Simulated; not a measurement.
# In4Sb3As: a trial structure relaxed, part 3 of 4

The task: take a trial cell of In4Sb3As to zero force and stress.

DFT PBE, scalar-relativistic, plane waves, PAW. Earlier steps stand in the parts before.

**4. Final relaxation**

The end of the coarse run is made exact in the group found at a tolerance of 0.06 Å and reduced to its primitive cell.

Contents of input.yaml:

```yaml
crystal:
  lattice:
    - [4.6413502786, 0.0, 0.0]
    - [0.0, 4.6413502786, 0.0]
    - [0.0, 0.0, 12.8930099088]
  atoms:
    - { symbol: In, position: [0.5, 0.0, 0.8874991139] }
    - { symbol: In, position: [0.0, 0.5, 0.1125008861] }
    - { symbol: In, position: [0.5, 0.0, 0.3706279498] }
    - { symbol: In, position: [0.0, 0.5, 0.6293720502] }
    - { symbol: Sb, position: [0.0, 0.0, 0.2416879236] }
    - { symbol: Sb, position: [0.5, 0.5, 0.5] }
    - { symbol: Sb, position: [0.0, 0.0, 0.7583120764] }
    - { symbol: As, position: [0.5, 0.5, 0.0] }
basis:
  ecutwfc: 420
kpoints:
  mp_grid: { grid: [8, 8, 4] }
hamiltonian:
  xc: pbe
scf:
  occupations: { method: gaussian, width: 0.1 }
output:
  forces: true
  stress: true
  eigenvalues: true
  write_density: true
  write_potential: true
  elf: true
  volumetric_format: npy
relax:
  adjacent_minimum: "off"
  f_tol: 0.01
  max_steps: 80
  cell: { stress_tol: 0.05 }
```

Started as:

```sh
> dft run input.yaml --threads 1 --pin off --max-ram 2560MiB --backend cpu --events-out ev --progress --plain --runs-dir out
```

Log:

```text
Warning: RAYON_NUM_THREADS=1 ignored (pool sized by the plan → 1); use --threads N
Engine: dft, aarch64-unknown-linux-gnu
Pseudopotentials: kind: paw
Pseudopotential: In, paw, valence charge 13, recommended cutoff 420 eV (normal), In.paw
Pseudopotential: Sb, paw, valence charge 15, recommended cutoff 420 eV (normal), Sb.paw
Pseudopotential: As, paw, valence charge 15, recommended cutoff 420 eV (normal), As.paw
Functional definition: PBE
  parameter kappa = 0.804
  parameter beta = 0.06672455060314922
  exchange = pbe_x(kappa = kappa, mu = beta*pi^2/3)
  correlation = pbe_c(beta = beta)
Crystal: 8 atoms, lattice volume = 277.743 Å³
Basis set: ecut = 420 eV, 5435 PW (Γ), exchange–correlation on 64×64×180 points (8 copies of the dense FFT grid, shifted against one another)
Bands: 68, of which v1, the nominal top of the filled ones, is band 56 counted from 1 (55 counted from 0)
Symmetry: 8 space group operations
Space group: P-4m2 (ITA 115), of the structure as read, at distance tolerance 6.5e-5 Å
k-points: 45 of 256 (time reversal used)
Non-local potential: In, projectors of the file, l = 0: 2, l = 1: 2, l = 2: 2, l = 3: 2
Non-local potential: Sb, projectors of the file, l = 0: 2, l = 1: 2, l = 2: 2, l = 3: 2
Non-local potential: As, projectors of the file, l = 0: 2, l = 1: 2, l = 2: 3, l = 3: 1
PAW form: soft (Blöchl's): semilocal exchange-correlation on the pseudo side does not see the compensation charge
PAW one-centre angular grid: In, 590 points (default); XC on 64 Gauss nodes
PAW one-centre angular grid: Sb, 590 points (default); XC on 64 Gauss nodes
PAW one-centre angular grid: As, 590 points (default); XC on 64 Gauss nodes
Initial density: superposition of atomic densities (neutral atoms: chi_scale 0, normalization atom), corrected by the library's trained network
Initial wavefunctions: pseudopotential atomic-orbital guess
Functional: x = pbe(κ = 0.804, μ = 0.2195149727645171), c = pbe(β = 0.06672455060314922)
SCF iter   1: F=—  HF=-46702.122100 eV  |F-HF|=—  |Δ(HF+E_count)|=         —  Δρ=1.89e-3  dr2=2.60e-2  ethr=1.77e-3  ⟨swp⟩=6.4  Hψ=11751  notcnv=0  defer=4
preconditioner: auto → Resta (q_TF=auto, 2.345 Å⁻¹)  ε∞=3.0  [insulator: Δε(μ)=0.218 eV  Ē_g=13.260 eV  σ=0.100 eV  W_gap=0.62  n_scr=56 (ndim 8)  ℏωp=18.9 eV  f_vac=0.126  D(μ)=0.16/eV (n_scr^D=0)  ε∞_Penn≈3.0]
SCF iter   2: F=—  HF=-46702.110065 eV  |F-HF|=—  |Δ(HF+E_count)|=   1.20e-2  Δρ=9.77e-4  dr2=5.73e-3  ethr=2.32e-5  ⟨swp⟩=2.0  Hψ=5154  notcnv=0  defer=4
SCF iter   3: F=—  HF=-46702.109829 eV  |F-HF|=—  |Δ(HF+E_count)|=   2.37e-4  Δρ=3.91e-4  dr2=1.46e-3  ethr=5.12e-6  ⟨swp⟩=2.0  Hψ=3410  notcnv=0  defer=4
SCF iter   4: F=—  HF=-46702.110259 eV  |F-HF|=—  |Δ(HF+E_count)|=   4.30e-4  Δρ=2.22e-4  dr2=2.98e-4  ethr=1.31e-6  ⟨swp⟩=2.0  Hψ=3504  notcnv=0  defer=4
SCF iter   5: F=—  HF=-46702.110346 eV  |F-HF|=—  |Δ(HF+E_count)|=   8.71e-5  Δρ=8.37e-5  dr2=5.17e-5  ethr=2.66e-7  ⟨swp⟩=2.6  Hψ=3934  notcnv=0  defer=4
SCF iter   6: F=—  HF=-46702.110467 eV  |F-HF|=—  |Δ(HF+E_count)|=   1.21e-4  Δρ=2.77e-5  dr2=3.40e-6  ethr=4.62e-8  ⟨swp⟩=2.0  Hψ=3503  notcnv=0  defer=5
SCF iter   7: F=—  HF=-46702.110473 eV  |F-HF|=—  |Δ(HF+E_count)|=   5.63e-6  Δρ=8.83e-6  dr2=3.12e-7  ethr=3.03e-9  ⟨swp⟩=2.0  Hψ=5308  notcnv=0  defer=5
SCF iter   8: F=-46702.110473 eV  HF=-46702.110473 eV  |F-HF|=2.77e-8  |Δ(HF+E_count)|=   1.95e-7  Δρ=2.55e-6  dr2=1.97e-8  ethr=8.93e-11  ⟨swp⟩=14.9  Hψ=24822  notcnv=0
SCF 1 converged in 8 iterations: F = -46702.110473 eV  dr2 = 1.97e-8
relax step   1: F+E_penalty+E_count = -46702.11047292 eV  Δ(F+E_penalty+E_count) = +0.000e0 eV  max|allowed force component| = 6.907e-3 eV/Å  Δτ_max = 0.0000 Å  P = -0.009 GPa  Ω = 277.743 Å³  (8 SCF iters, dr2 threshold 1.00e-7 eV, accepted)
Crystal: 8 atoms, lattice volume = 277.689 Å³
Initial density: handed on by an earlier stage of this run
Initial wavefunctions: those handed on with the density
iter 1 solved again at ethr=4.36e-7 eV; its pass at ethr=3.10e-3 eV (dr2=4.88e-4 eV) is discarded
SCF iter   1: F=—  HF=-46702.114540 eV  |F-HF|=—  |Δ(HF+E_count)|=         —  Δρ=4.21e-4  dr2=5.01e-4  ethr=4.36e-7  ⟨swp⟩=2.8  Hψ=16291  notcnv=0
preconditioner: auto → Resta (q_TF=auto, 2.345 Å⁻¹)  ε∞=3.0  [insulator: Δε(μ)=0.257 eV  Ē_g=13.246 eV  σ=0.100 eV  W_gap=0.74  n_scr=56 (ndim 8)  ℏωp=18.9 eV  f_vac=0.116  D(μ)=0.17/eV (n_scr^D=0)  ε∞_Penn≈3.0]
SCF iter   2: F=—  HF=-46702.114555 eV  |F-HF|=—  |Δ(HF+E_count)|=   1.53e-5  Δρ=2.47e-4  dr2=1.73e-4  ethr=4.36e-7  ⟨swp⟩=1.1  Hψ=3066  notcnv=0
SCF iter   3: F=—  HF=-46702.114653 eV  |F-HF|=—  |Δ(HF+E_count)|=   9.78e-5  Δρ=8.37e-5  dr2=1.24e-4  ethr=1.54e-7  ⟨swp⟩=2.0  Hψ=3705  notcnv=0
SCF iter   4: F=—  HF=-46702.114643 eV  |F-HF|=—  |Δ(HF+E_count)|=   9.45e-6  Δρ=1.68e-5  dr2=6.11e-7  ethr=1.11e-7  ⟨swp⟩=1.8  Hψ=3167  notcnv=0
SCF iter   5: F=-46702.114645 eV  HF=-46702.114644 eV  |F-HF|=1.52e-7  |Δ(HF+E_count)|=   1.14e-6  Δρ=6.74e-6  dr2=1.08e-7  ethr=1.79e-10  ⟨swp⟩=12.2  Hψ=23326  notcnv=0
SCF 2 converged in 5 iterations: F = -46702.114645 eV  dr2 = 1.08e-7
relax step   2: F+E_penalty+E_count = -46702.11464456 eV  Δ(F+E_penalty+E_count) = -4.172e-3 eV  max|allowed force component| = 1.524e-2 eV/Å  Δτ_max = 0.0035 Å  P = +0.004 GPa  Ω = 277.689 Å³  energy of the carried Pulay correction = +1.290e-5 eV  (5 SCF iters, dr2 threshold 2.00e-7 eV, accepted)
Crystal: 8 atoms, lattice volume = 277.734 Å³
iter 1 solved again at ethr=6.40e-8 eV; its pass at ethr=3.10e-3 eV (dr2=7.17e-5 eV) is discarded
SCF iter   1: F=—  HF=-46702.114574 eV  |F-HF|=—  |Δ(HF+E_count)|=         —  Δρ=1.53e-4  dr2=5.70e-5  ethr=6.40e-8  ⟨swp⟩=3.0  Hψ=14527  notcnv=0
preconditioner: auto → Resta (q_TF=auto, 2.345 Å⁻¹)  ε∞=3.0  [insulator: Δε(μ)=0.249 eV  Ē_g=13.246 eV  σ=0.100 eV  W_gap=0.74  n_scr=56 (ndim 8)  ℏωp=18.9 eV  f_vac=0.117  D(μ)=0.17/eV (n_scr^D=0)  ε∞_Penn≈3.0]
SCF iter   2: F=—  HF=-46702.114562 eV  |F-HF|=—  |Δ(HF+E_count)|=   1.21e-5  Δρ=7.50e-5  dr2=1.32e-5  ethr=5.09e-8  ⟨swp⟩=1.9  Hψ=3490  notcnv=0
SCF iter   3: F=—  HF=-46702.114622 eV  |F-HF|=—  |Δ(HF+E_count)|=   6.05e-5  Δρ=3.36e-5  dr2=4.77e-6  ethr=1.18e-8  ⟨swp⟩=2.3  Hψ=4190  notcnv=0
SCF iter   4: F=—  HF=-46702.114622 eV  |F-HF|=—  |Δ(HF+E_count)|=   2.33e-8  Δρ=6.22e-6  dr2=2.77e-7  ethr=4.26e-9  ⟨swp⟩=2.0  Hψ=4506  notcnv=0
SCF iter   5: F=—  HF=-46702.114622 eV  |F-HF|=—  |Δ(HF+E_count)|=   4.22e-8  Δρ=2.40e-6  dr2=1.64e-8  ethr=2.48e-10  ⟨swp⟩=2.0  Hψ=5563  notcnv=0
SCF iter   6: F=-46702.114622 eV  HF=-46702.114622 eV  |F-HF|=3.20e-10  |Δ(HF+E_count)|=   2.54e-8  Δρ=4.81e-7  dr2=1.07e-9  ethr=1.30e-11  ⟨swp⟩=9.5  Hψ=18061  notcnv=0
SCF 3 converged in 6 iterations: F = -46702.114622 eV  dr2 = 1.07e-9
relax step   3: F+E_penalty+E_count = -46702.11462214 eV  Δ(F+E_penalty+E_count) = +2.242e-5 eV  max|allowed force component| = 2.382e-2 eV/Å  Δτ_max = 0.0035 Å  P = -0.004 GPa  Ω = 277.734 Å³  energy of the carried Pulay correction = +4.782e-6 eV  (6 SCF iters, dr2 threshold 1.45e-8 eV, rejected (line search))
Crystal: 8 atoms, lattice volume = 277.711 Å³
iter 1 solved again at ethr=2.29e-8 eV; its pass at ethr=3.10e-3 eV (dr2=2.57e-5 eV) is discarded
SCF iter   1: F=—  HF=-46702.114654 eV  |F-HF|=—  |Δ(HF+E_count)|=         —  Δρ=9.79e-5  dr2=2.15e-5  ethr=2.29e-8  ⟨swp⟩=3.0  Hψ=14262  notcnv=0
preconditioner: auto → Resta (q_TF=auto, 2.345 Å⁻¹)  ε∞=3.0  [insulator: Δε(μ)=0.252 eV  Ē_g=13.246 eV  σ=0.100 eV  W_gap=0.74  n_scr=56 (ndim 8)  ℏωp=18.9 eV  f_vac=0.117  D(μ)=0.17/eV (n_scr^D=0)  ε∞_Penn≈3.0]
SCF iter   2: F=—  HF=-46702.114640 eV  |F-HF|=—  |Δ(HF+E_count)|=   1.37e-5  Δρ=4.72e-5  dr2=4.96e-6  ethr=1.92e-8  ⟨swp⟩=2.2  Hψ=4223  notcnv=0
SCF iter   3: F=—  HF=-46702.114708 eV  |F-HF|=—  |Δ(HF+E_count)|=   6.84e-5  Δρ=2.02e-5  dr2=1.86e-6  ethr=4.42e-9  ⟨swp⟩=2.6  Hψ=4881  notcnv=0
SCF iter   4: F=—  HF=-46702.114708 eV  |F-HF|=—  |Δ(HF+E_count)|=   7.49e-8  Δρ=3.66e-6  dr2=1.03e-7  ethr=1.66e-9  ⟨swp⟩=2.0  Hψ=3544  notcnv=0
SCF iter   5: F=—  HF=-46702.114708 eV  |F-HF|=—  |Δ(HF+E_count)|=   1.59e-8  Δρ=1.46e-6  dr2=6.21e-9  ethr=9.24e-11  ⟨swp⟩=2.0  Hψ=5561  notcnv=0
SCF iter   6: F=—  HF=-46702.114708 eV  |F-HF|=—  |Δ(HF+E_count)|=   8.99e-9  Δρ=3.15e-7  dr2=4.61e-10  ethr=5.55e-12  ⟨swp⟩=2.0  Hψ=5582  notcnv=0
SCF iter   7: F=—  HF=-46702.114708 eV  |F-HF|=—  |Δ(HF+E_count)|=  2.69e-10  Δρ=1.35e-7  dr2=1.05e-10  ethr=1.00e-12  ⟨swp⟩=7.4  Hψ=15754  notcnv=0
SCF iter   8: F=-46702.114708 eV  HF=-46702.114708 eV  |F-HF|=2.91e-11  |Δ(HF+E_count)|=  1.24e-10  Δρ=5.43e-8  dr2=1.38e-11  ethr=1.00e-12  ⟨swp⟩=6.3  Hψ=14066  notcnv=0
SCF 4 converged in 8 iterations: F = -46702.114708 eV  dr2 = 1.38e-11
relax step   4: F+E_penalty+E_count = -46702.11470825 eV  Δ(F+E_penalty+E_count) = -6.368e-5 eV  max|allowed force component| = 8.877e-4 eV/Å  Δτ_max = 0.0013 Å  P = +0.001 GPa  Ω = 277.711 Å³  energy of the carried Pulay correction = +8.984e-6 eV  (8 SCF iters, accepted)
Initial wavefunctions: pseudopotential atomic-orbital guess (no wavefunctions were taken with the density)
iter 1 solved again at ethr=4.89e-7 eV; its pass at ethr=3.10e-3 eV (dr2=5.48e-4 eV) is discarded
SCF iter   1: F=—  HF=-46702.114635 eV  |F-HF|=—  |Δ(HF+E_count)|=         —  Δρ=1.35e-5  dr2=6.64e-8  ethr=4.89e-7  ⟨swp⟩=3.0  Hψ=19182  notcnv=0
eigensolver tolerance schedule: the retry pair's looser diagonalisation over-reported the residual by 8256.94 of it (diagonalisation noise at an unbounded share of the residual, at the tolerance the schedule requests for it); recorded, not acted on — ethr = c·dr2/N_el stays at c = 1.0e-1
preconditioner: auto → Resta (q_TF=auto, 2.345 Å⁻¹)  ε∞=3.0  [insulator: Δε(μ)=0.252 eV  Ē_g=13.246 eV  σ=0.100 eV  W_gap=0.74  n_scr=56 (ndim 8)  ℏωp=18.9 eV  f_vac=0.116  D(μ)=0.17/eV (n_scr^D=0)  ε∞_Penn≈3.0]
SCF iter   2: F=—  HF=-46702.114700 eV  |F-HF|=—  |Δ(HF+E_count)|=   6.56e-5  Δρ=7.01e-6  dr2=1.80e-8  ethr=5.93e-11  ⟨swp⟩=3.2  Hψ=7526  notcnv=0
SCF iter   3: F=—  HF=-46702.114701 eV  |F-HF|=—  |Δ(HF+E_count)|=   8.29e-7  Δρ=1.07e-6  dr2=1.05e-9  ethr=1.60e-11  ⟨swp⟩=2.0  Hψ=4681  notcnv=0
SCF iter   4: F=—  HF=-46702.114701 eV  |F-HF|=—  |Δ(HF+E_count)|=   8.56e-9  Δρ=2.81e-7  dr2=1.12e-10  ethr=1.00e-12  ⟨swp⟩=2.0  Hψ=5581  notcnv=0
SCF iter   5: F=-46702.114701 eV  HF=-46702.114701 eV  |F-HF|=0.00e0  |Δ(HF+E_count)|=  2.18e-11  Δρ=1.11e-7  dr2=2.38e-11  ethr=1.00e-12  ⟨swp⟩=8.4  Hψ=15206  notcnv=0
SCF 5 converged in 5 iterations: F = -46702.114701 eV  dr2 = 2.38e-11
relax step   5: F+E_penalty+E_count = -46702.11470095 eV  Δ(F+E_penalty+E_count) = +7.298e-6 eV  max|allowed force component| = 8.855e-4 eV/Å  Δτ_max = 0.0000 Å  P = +0.000 GPa  Ω = 277.711 Å³  stress off target by 1.17e-2 GPa  SCF on the basis re-selected at this cell (its energy is not comparable with the rows above)  (5 SCF iters)
basis re-selected at this cell: Δ(F+E_penalty+E_count) = +7.298e-6 eV, ΔP = -0.000 GPa vs the last step (what re-selecting the basis moved, of the pressure what is left beyond the Pulay correction that the steps carried, after the strain that the cell walked since its last selection, with what the two solves' SCF thresholds leave and, on support functions, any second-order correction that the steps lacked; it is no measure of the basis error at this ecutwfc). This SCF's stress stands 1.17e-2 GPa from its target on what of the cell is left free (relax.cell.stress_tol is 5.00e-2 GPa) and its largest allowed force component is 8.86e-4 eV/Å (relax.f_tol is 1.00e-2 eV/Å): within both
SCF converged after 5 iterations
Free energy (F): -46702.114701 eV
Harris-Foulkes:  -46702.114701 eV  (|F-HF|=0.00e0)
Internal energy: -46702.113828 eV  (E = F + TS)
E sigma→0 (E₀):  -46702.114265 eV
Entropy (-TS):   -0.000873 eV (-0.109 meV/atom)
Fermi energy:    6.703500 eV
--- Per-component energies (eV) ---
  E_band       = -1177.241066
  E_kinetic    = 1692.427908
  E_local      = -13314.847084  (includes V_loc(G=0)·N_el)
  E_nonlocal   = 1885.807461
  E_hartree    = 5895.700344
  E_xc         = -1352.838289
  E_vxc        = -761.317277  (∫ρ·V_xc dr)
  E_paw        = -32183.968880  (= ΣΔE_a)
  E_vpaw       = -2470.712976  (= ΣTr[D̂ρ^β])
  E_aug_tail   = 0.000106  (compensation charges beyond the density's cutoff)
  E_ewald      = -9324.395394
  E_smearing   = -0.000873  (= −TS)
  E_closure    = 0.000000  (closes the sum)
  Σ components = -46702.114701   (vs F -46702.114701, Δ=0.00e0)
--- Forces (eV/Å), atoms counted from 1 ---
  atom   1  In     0.00000000    -0.00000000     0.00081719
  atom   2  In     0.00000000    -0.00000000    -0.00081719
  atom   3  In     0.00000000    -0.00000000     0.00055619
  atom   4  In     0.00000000    -0.00000000    -0.00055619
  atom   5  Sb    -0.00000000     0.00000000     0.00088553
  atom   6  Sb    -0.00000000     0.00000000    -0.00000000
  atom   7  Sb    -0.00000000     0.00000000    -0.00088553
  atom   8  As    -0.00000000     0.00000000    -0.00000000
  max |Σ_I F_I| component: 1.04e-16 eV/Å
--- Stress (GPa, compression-positive) ---
       -0.005130       0.000000       0.000000
        0.000000      -0.005130      -0.000000
        0.000000      -0.000000       0.011732
  P = ⅓ Tr σ = 0.0005 GPa (0.005 kbar)
--- Band table (eV; the first three rows and the last of 45) ---
  k-point 0: bands = ["-28.5467", "-28.5411", "-28.5326", "-28.5326", "-28.5244", "-21.7919", "-21.7919", "-21.7894", "-21.7808", "-21.7754", "-21.7714", "-21.7714", "-21.7677", "-21.7677", "-21.7659", "-21.7659", "-21.7583", "-21.7582", "-21.7511", "-21.7511", "-7.8945", "-7.8334", "-7.8319", "-7.8136", "-7.8136", "-7.7965", "-7.7831", "-7.7831", "-7.7721", "-7.7721", "-7.7618", "-7.7533", "-7.7533", "-7.7481", "-7.7338", "-7.7230", "-7.7226", "-7.7159", "-7.7155", "-7.7129", "-4.2815", "-3.3563", "-3.0198", "-2.1234", "1.0382", "2.8430", "3.1315", "4.4795", "4.4795", "5.2415", "5.2415", "5.4991", "5.4991", "5.9913", "6.6147", "6.6577", "6.6577", "8.0158", "8.1465", "8.3553", "8.4601", "8.9733", "9.2098", "9.8073", "9.8073", "9.8441", "11.8413", "11.8413"]
  k-point 1: bands = ["-28.5467", "-28.5411", "-28.5326", "-28.5326", "-28.5244", "-21.7919", "-21.7919", "-21.7894", "-21.7808", "-21.7754", "-21.7714", "-21.7714", "-21.7677", "-21.7677", "-21.7659", "-21.7659", "-21.7583", "-21.7582", "-21.7511", "-21.7511", "-7.8940", "-7.8424", "-7.8207", "-7.8133", "-7.8133", "-7.7992", "-7.7849", "-7.7849", "-7.7698", "-7.7698", "-7.7618", "-7.7540", "-7.7540", "-7.7482", "-7.7338", "-7.7230", "-7.7226", "-7.7159", "-7.7155", "-7.7129", "-4.2739", "-3.4462", "-2.8642", "-2.2167", "1.2009", "2.2706", "3.7629", "4.5102", "4.5102", "5.0519", "5.0519", "5.4006", "5.7616", "5.7616", "6.5224", "6.5224", "7.1879", "7.9825", "8.1007", "8.3859", "8.5290", "8.8530", "9.1327", "9.6800", "9.9995", "9.9995", "11.2072", "11.2072"]
  k-point 2: bands = ["-28.5467", "-28.5411", "-28.5326", "-28.5326", "-28.5244", "-21.7919", "-21.7919", "-21.7894", "-21.7808", "-21.7754", "-21.7714", "-21.7714", "-21.7677", "-21.7677", "-21.7659", "-21.7659", "-21.7583", "-21.7583", "-21.7511", "-21.7511", "-7.8935", "-7.8463", "-7.8131", "-7.8131", "-7.8126", "-7.8038", "-7.7863", "-7.7863", "-7.7678", "-7.7678", "-7.7619", "-7.7549", "-7.7549", "-7.7483", "-7.7338", "-7.7230", "-7.7225", "-7.7158", "-7.7154", "-7.7129", "-4.2660", "-3.5081", "-2.6927", "-2.3535", "1.5365", "1.7704", "4.4276", "4.5513", "4.5513", "4.7211", "4.9280", "4.9280", "6.0514", "6.0514", "6.2853", "6.2853", "7.8091", "7.8328", "8.1315", "8.1861", "8.6254", "8.6721", "9.2305", "9.4159", "10.3812", "10.3812", "10.6595", "10.6595"]
  k-point 44: bands = ["-28.5465", "-28.5412", "-28.5327", "-28.5327", "-28.5243", "-21.7925", "-21.7925", "-21.7867", "-21.7795", "-21.7761", "-21.7720", "-21.7720", "-21.7682", "-21.7682", "-21.7634", "-21.7634", "-21.7568", "-21.7568", "-21.7518", "-21.7518", "-7.9094", "-7.8753", "-7.8646", "-7.8466", "-7.7727", "-7.7727", "-7.7703", "-7.7699", "-7.7631", "-7.7552", "-7.7523", "-7.7523", "-7.7451", "-7.7451", "-7.7380", "-7.7380", "-7.7259", "-7.7259", "-7.7091", "-7.7091", "-3.3072", "-1.8706", "-1.8701", "-1.8573", "1.0191", "1.0191", "1.1153", "1.1153", "4.2557", "4.2557", "4.2908", "4.3089", "4.3116", "4.3116", "4.3771", "4.4223", "8.7780", "8.7780", "8.8600", "8.8788", "8.9545", "9.0125", "9.0125", "9.0198", "12.8377", "12.9017", "12.9017", "13.0050"]
--- Relaxed structure (4 steps of the walk, 3 accepted, 1 SCFs on fresh bases) ---
  F+E_penalty+E_count = -46702.11470095 eV   max|allowed force component| = 8.855e-4 eV/Å   (the final SCF, on the basis selected at the relaxed cell)
  cell:  # Å, volume = 277.7107 Å³
    - [4.61668963676584, 0.0, -5.4802094002512296e-34]
    - [0.0, 4.61668963676584, 0.0]
    - [-1.5223241052397051e-33, 0.0, 13.029605788227808]
  atoms:
    - { symbol: In, position: [0.5, 0.0, 0.8873084039673804] }
    - { symbol: In, position: [-1.1994658690517127e-35, 0.5, 0.11269159603261952] }
    - { symbol: In, position: [0.5, 0.0, 0.3706841779862934] }
    - { symbol: In, position: [-1.2351256651586551e-34, 0.5, 0.6293158220137065] }
    - { symbol: Sb, position: [1.5236458336602822e-35, 0.0, 0.2417659282725721] }
    - { symbol: Sb, position: [0.5, 0.5, 0.49999999999999994] }
    - { symbol: Sb, position: [-1.4426008425081402e-34, 0.0, 0.7582340717274276] }
    - { symbol: As, position: [0.5, 0.5, 6.832495060313362e-21] }
```

It took 6.9 min on 1 thread of Arm Neoverse V2, shared host; peak memory 0.87 GiB.

The steps of the relaxation:

```
step  E - E(step 1) (eV/cell)  largest force component (eV/Å)  pressure (GPa)  volume (Å³)
   1                   0.0000                          0.0069           -0.01       277.74
   2                  -0.0042                          0.0152            0.00       277.69
   3                  -0.0041                          0.0238            0.00       277.73
   4                  -0.0042                          0.0009            0.00       277.71
   5                  -0.0042                          0.0009            0.00       277.71
```

Step 1 is the start. Step 5 repeats the geometry before it on a plane-wave basis chosen anew for that cell, so its energy need not be comparable with the rows above. Step 3 was tried and not accepted.

|  | before | after | change |
| --- | --- | --- | --- |
| a (Å) | 4.641 | 4.617 | -0.5 % |
| b (Å) | 4.641 | 4.617 | -0.5 % |
| c (Å) | 12.893 | 13.030 | +1.1 % |
| volume (Å³/atom) | 34.72 | 34.71 | 0.0 % |
| shortest distance (Å) | 2.737 | 2.736 | 0.0 % |
| space group (0.01 Å) | P-4m2 | P-4m2 | same |

The run keeps the 8 symmetry operations of the start, so it could not have lowered the symmetry.

Density in a lattice plane of the grid's cell (edges 4.62 and 13.03 Å, at 0.500 of the third edge), which holds In and Sb and As.

Ten even steps from ' ' (0.01 e/Å³) to '@' (33.88 e/Å³):
```
                
                
                
                
                
                
::              
::              
                
      ..**..    
                
                
                
                
                
                
..              
--              
                
      ..@@..    
```
Columns run along the first of these edges and rows up along the second, over one cell in 8 and 20 even steps from the bottom left corner. Atoms in the plane (fractional): In at (1.00, 0.11), In at (1.00, 0.63), Sb at (0.50, 0.50), As at (0.50, 0.00).

ELF in the same plane.

Ten even steps from ' ' (0.00) to '@' (0.70):
```
  ::##@@##@@##::
    --##@@##--  
      ..::..    
                
--::..      ..::
------..  ..----
  ::----------::
  ::==%%##%%==::
----@@==::==@@--
::****..  ..****
  --##==::==##--
    ==######==  
      ::--::    
                
::..          ..
----::      ::--
  ----::::::----
  ..--%%@@%%--..
----%%@@##@@%%--
--++@@**++**@@++
```
Columns run along the first of these edges and rows up along the second, over one cell in 8 and 20 even steps from the bottom left corner. Atoms in the plane (fractional): In at (1.00, 0.11), In at (1.00, 0.63), Sb at (0.50, 0.50), As at (0.50, 0.00).

Both are smooth fields of the valence electrons: close to the nuclei they are not physical.

Outside the cores ELF peaks at 0.75 on the As–In line, 1.1 Å from As; 0.67 on the Sb–In line, 1.4 Å from Sb.

[end of part 3 of 4]
